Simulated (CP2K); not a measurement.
# wB97X/def2-TZVP run of GeH3Cl (SMILES [Cl][GeH3])

What is the energy change on altering one bond length of GeH3Cl at wB97X/def2-TZVP? 

Program for the calculation: CP2K 2026.2.

2 further runs of the same task are left out: 1 that didn't finish, 1 set aside as unsound or not needed.

## Step 1: Starting point

The species is GeH3Cl (5 atoms), meant as a singlet with charge 0. As SMILES, `[Cl][GeH3]`. The coordinates come from a PBE0-D4/def2-TZVP relaxation.

Bond lengths: Cl1–Ge2 2.155 Å, Ge2–H3 1.532 Å, Ge2–H4 1.532 Å, Ge2–H5 1.532 Å. Angles: Cl1–Ge2–H3 107.1°, Cl1–Ge2–H4 107.1°, Cl1–Ge2–H5 107.1°, H3–Ge2–H4 111.7°, H3–Ge2–H5 111.7°, H4–Ge2–H5 111.7°.

## Step 2: The energy at wB97X/def2-TZVP

molecule.xyz reads:

```xyz
5

Cl    -1.875800    -0.025100     0.641300
Ge     0.161800    -0.013900    -0.060600
H      0.160400     0.656200    -1.438100
H      0.619000    -1.473700    -0.140600
H      0.984500     0.782900     0.956700
```

calc.inp reads:

```
&GLOBAL
   PROJECT calc
   RUN_TYPE ENERGY
   PRINT_LEVEL MEDIUM
&END GLOBAL
&FORCE_EVAL
   METHOD QUICKSTEP
   &DFT
      BASIS_SET_FILE_NAME ./def2_tzvp.basis
      POTENTIAL_FILE_NAME POTENTIAL
      CHARGE 0
      MULTIPLICITY 1
      &QS
         METHOD GAPW
         EPS_DEFAULT 1.0E-10
      &END QS
      &MGRID
         CUTOFF 280
         REL_CUTOFF 50
         NGRIDS 4
      &END MGRID
      &POISSON
         PERIODIC NONE
         POISSON_SOLVER MULTIPOLE
      &END POISSON
      # SCF settings
      &SCF
         SCF_GUESS ATOMIC
         EPS_SCF 1.0E-07
         MAX_SCF 150
         ADDED_MOS 5
         &DIAGONALIZATION
            ALGORITHM STANDARD
         &END DIAGONALIZATION
         &MIXING
            METHOD DIRECT_P_MIXING
            ALPHA 0.4
         &END MIXING
      &END SCF
      &XC
         &XC_FUNCTIONAL
            &HYB_GGA_XC_WB97X
            &END HYB_GGA_XC_WB97X
         &END XC_FUNCTIONAL
         &HF
            FRACTION 1.0
            &SCREENING
               EPS_SCHWARZ 1.0E-10
               SCREEN_ON_INITIAL_P F
            &END SCREENING
            &INTERACTION_POTENTIAL
               POTENTIAL_TYPE MIX_CL
               SCALE_COULOMB 0.157706
               SCALE_LONGRANGE 0.842294
               OMEGA 0.3
            &END INTERACTION_POTENTIAL
            &MEMORY
               MAX_MEMORY 1050
            &END MEMORY
         &END HF
      &END XC
      &PRINT
         &MOMENTS
            PERIODIC F
            REFERENCE COM
            MAX_MOMENT 1
         &END MOMENTS
         &MO ON
            ENERGIES T
            OCCUPATION_NUMBERS T
            NDIGITS 6
            &EACH
               QS_SCF 0
            &END EACH
            ADD_LAST NUMERIC
         &END MO
         &LOWDIN ON
         &END LOWDIN
         &HIRSHFELD OFF
         &END HIRSHFELD
      &END PRINT
   &END DFT
   &SUBSYS
      &CELL
         ABC [angstrom] 9.9 9.3 9.4
         PERIODIC NONE
      &END CELL
      &TOPOLOGY
         COORD_FILE_NAME molecule.xyz
         COORD_FILE_FORMAT XYZ
         &CENTER_COORDINATES
         &END CENTER_COORDINATES
      &END TOPOLOGY
      &KIND Cl
         BASIS_SET def2-TZVP
         POTENTIAL ALL
         LEBEDEV_GRID 194
         RADIAL_GRID 100
      &END KIND
      &KIND Ge
         BASIS_SET def2-TZVP
         POTENTIAL ALL
         LEBEDEV_GRID 194
         RADIAL_GRID 100
      &END KIND
      &KIND H
         BASIS_SET def2-TZVP
         POTENTIAL ALL
         LEBEDEV_GRID 194
         RADIAL_GRID 100
      &END KIND
   &END SUBSYS
&END FORCE_EVAL
```

Command:

```console
OMP_NUM_THREADS=1 cp2k.psmp -i calc.inp > calc.out 2>&1
```

Log:

```text
CP2K| version string:                                       CP2K version 2026.2
[...]
 GLOBAL| Method name                                                        CP2K
[...]
 GLOBAL| Run type                                                         ENERGY
[...]
 DFT| Spin restricted Kohn-Sham (RKS) calculation                            RKS
 DFT| Multiplicity                                                             1
[...]
 DFT| Charge                                                                   0
[...]
 FUNCTIONAL| HYB_GGA_XC_WB97X:
[...]
 QS| Method:                                                                GAPW
[...]
 QS| Density cutoff [a.u.]:                                                140.0
[...]
 QS| Relative density cutoff [a.u.]:                                        25.0
[...]
                             - Atoms:                                          5
[...]
                             - Spherical basis functions:                    103
[...]
 Number of electrons:                                                         52
[...]
     1 P_Mix/Diag. 0.40E+00    9.8     0.44233718     -2539.2198252891 -2.54E+03
[...]
    15 DIIS/Diag.  0.60E-07    1.2     0.00000002     -2539.0965309679 -4.55E-13
  *** SCF run converged in    15 steps ***
[...]
  Overlap energy of the core charge distribution:               0.00001677874883
  Self energy of the core charge distribution:               -738.00915711859750
  Core Hamiltonian energy:                                  -1968.28859771098337
  Hartree energy:                                             141.70092877523780
  Exchange-correlation energy:                                -11.28076415597258
  Hartree-Fock Exchange energy:                               -23.81766596023129
[...]
                     Mulliken Population Analysis
 #  Atom  Element  Kind  Atomic population                           Net charge
       1     Cl       1         17.313643                             -0.313643
       2     Ge       2         31.731348                              0.268652
       3     H        3          0.984448                              0.015552
       4     H        3          0.985097                              0.014903
       5     H        3          0.985463                              0.014537
 # Total charge                             52.000000                  0.000000
[...]
  Dipole moment [Debye]
    X=  0.1949047E+01 Y=  0.5408864E-02 Z= -0.6791732E+00  Total=      2.0639984
 ENERGY| Total FORCE_EVAL ( QS ) energy [hartree]          -2539.096530967885883
[...]
```

Run time: 27 s. Hardware: 1 thread of Arm Neoverse V2, shared host; peak memory 0.64 GiB.

## Step 3: The distorted shape

molecule.inp reads:

```
&FORCE_EVAL
    METHOD QUICKSTEP
    &DFT
        BASIS_SET_FILE_NAME ./def2_tzvp.basis
        POTENTIAL_FILE_NAME POTENTIAL
        &QS
            METHOD GAPW
            EPS_DEFAULT 1.0E-10
        &END QS
        &MGRID
            CUTOFF 280
            REL_CUTOFF 50
            NGRIDS 4
        &END MGRID
        &POISSON
            PERIODIC NONE
            POISSON_SOLVER MULTIPOLE
        &END POISSON
        &SCF
            SCF_GUESS ATOMIC
            EPS_SCF 1.0E-07
            MAX_SCF 150
            ADDED_MOS 10
            &DIAGONALIZATION
                ALGORITHM STANDARD
            &END DIAGONALIZATION
            &MIXING
                METHOD DIRECT_P_MIXING
                ALPHA 0.4
            &END MIXING
        &END SCF
        &XC
            &XC_FUNCTIONAL
                &HYB_GGA_XC_WB97X
                &END HYB_GGA_XC_WB97X
            &END XC_FUNCTIONAL
            &HF
                FRACTION 1.0
                &SCREENING
                    EPS_SCHWARZ 1.0E-10
                &END SCREENING
                &INTERACTION_POTENTIAL
                    POTENTIAL_TYPE MIX_CL
                    SCALE_COULOMB 0.157706
                    SCALE_LONGRANGE 0.842294
                    OMEGA 0.3
                &END INTERACTION_POTENTIAL
                &MEMORY
                    MAX_MEMORY 1050
                &END MEMORY
            &END HF
        &END XC
        &PRINT
            &MOMENTS
                PERIODIC F
                REFERENCE COM
                MAX_MOMENT 1
            &END MOMENTS
            &MO ON
                ENERGIES T
                OCCUPATION_NUMBERS T
                NDIGITS 6
                &EACH
                    QS_SCF 0
                &END EACH
                ADD_LAST NUMERIC
            &END MO
            &LOWDIN ON
            &END LOWDIN
            &HIRSHFELD OFF
            &END HIRSHFELD
        &END PRINT
    &END DFT
    &SUBSYS
        &CELL
            ABC 10.8 10.2 10.6
            PERIODIC NONE
        &END CELL
        &COORD
            UNIT bohr
            Cl    -5.4103483    -1.8542994    -1.0950037
            Ge    -1.5598423    -1.8331345    -2.4214025
            H     -1.5624879    -0.5668290    -5.0245002
            H     -0.6958595    -4.5917567    -2.5725805
            H      1.8604354     1.4794666     1.8079010
        &END COORD
        &TOPOLOGY
            &CENTER_COORDINATES
            &END CENTER_COORDINATES
        &END TOPOLOGY
        &KIND Cl
            BASIS_SET def2-TZVP
            POTENTIAL ALL
            LEBEDEV_GRID 194
            RADIAL_GRID 100
        &END KIND
        &KIND Ge
            BASIS_SET def2-TZVP
            POTENTIAL ALL
            LEBEDEV_GRID 194
            RADIAL_GRID 100
        &END KIND
        &KIND H
            BASIS_SET def2-TZVP
            POTENTIAL ALL
            LEBEDEV_GRID 194
            RADIAL_GRID 100
        &END KIND
    &END SUBSYS
&END FORCE_EVAL

&GLOBAL
    PROJECT molecule
    RUN_TYPE ENERGY
    PRINT_LEVEL MEDIUM
&END GLOBAL
```

Command:

```console
OMP_NUM_THREADS=1 cp2k.psmp -i molecule.inp > molecule.out 2>&1
```

Log, shortened:

```text
CP2K| version string:                                       CP2K version 2026.2
[...]
 GLOBAL| Method name                                                        CP2K
[...]
 GLOBAL| Run type                                                         ENERGY
[...]
 DFT| Spin restricted Kohn-Sham (RKS) calculation                            RKS
 DFT| Multiplicity                                                             1
[...]
 DFT| Charge                                                                   0
[...]
 FUNCTIONAL| HYB_GGA_XC_WB97X:
[...]
 QS| Method:                                                                GAPW
[...]
 QS| Density cutoff [a.u.]:                                                140.0
[...]
 QS| Relative density cutoff [a.u.]:                                        25.0
[...]
                             - Atoms:                                          5
[...]
                             - Spherical basis functions:                    103
[...]
 Number of electrons:                                                         52
[...]
     1 P_Mix/Diag. 0.40E+00    9.8     0.42162303     -2538.9426639341 -2.54E+03
[...]
    18 DIIS/Diag.  0.10E-06    1.4     0.00000008     -2538.9164554577  0.00E+00
  *** SCF run converged in    18 steps ***
[...]
  Overlap energy of the core charge distribution:               0.00001127289982
  Self energy of the core charge distribution:               -738.00915711859750
  Core Hamiltonian energy:                                  -1968.51596652141484
  Hartree energy:                                             141.92682427620508
  Exchange-correlation energy:                                -11.16177945130472
  Hartree-Fock Exchange energy:                               -23.73685301506762
[...]
                     Mulliken Population Analysis
 #  Atom  Element  Kind  Atomic population                           Net charge
       1     Cl       1         17.244630                             -0.244630
       2     Ge       2         31.715388                              0.284612
       3     H        3          0.937246                              0.062754
       4     H        3          0.937460                              0.062540
[...]
  Dipole moment [Debye]
    X= -0.7344544E-01 Y= -0.1548424E+01 Z= -0.2509159E+01  Total=      2.9493879
 ENERGY| Total FORCE_EVAL ( QS ) energy [hartree]          -2538.916455457695974
[...]
```

Run time: 35 s. Hardware: 1 thread of Arm Neoverse V2, shared host; peak memory 0.8 GiB.

## Step 4: What came out

At wB97X/def2-TZVP:

| quantity | value |
| --- | --- |
| first shape: total energy | -2539.09653 Eh |
| first shape: dipole moment | 2.06 D |
| first shape: HOMO energy | -11.21 eV |
| first shape: LUMO energy | 1.82 eV |
| first shape: HOMO–LUMO gap | 13.03 eV |
| distorted shape: total energy | -2538.91646 Eh |
| distorted shape: dipole moment | 2.95 D |
| distorted shape: HOMO energy | -8.57 eV |
| distorted shape: LUMO energy | -2.64 eV |
| distorted shape: HOMO–LUMO gap | 5.93 eV |
| energy change with the Ge2–H5 bond stretched from 1.532 to 3.370 Å | 4.900 eV |

With the Ge2–H5 bond stretched from 1.532 to 3.370 Å the energy rises by 4.90 eV (113 kcal/mol). The first shape isn't relaxed at this level, so the change isn't measured from a minimum. A restricted reference can't describe the breaking bond well at this length.
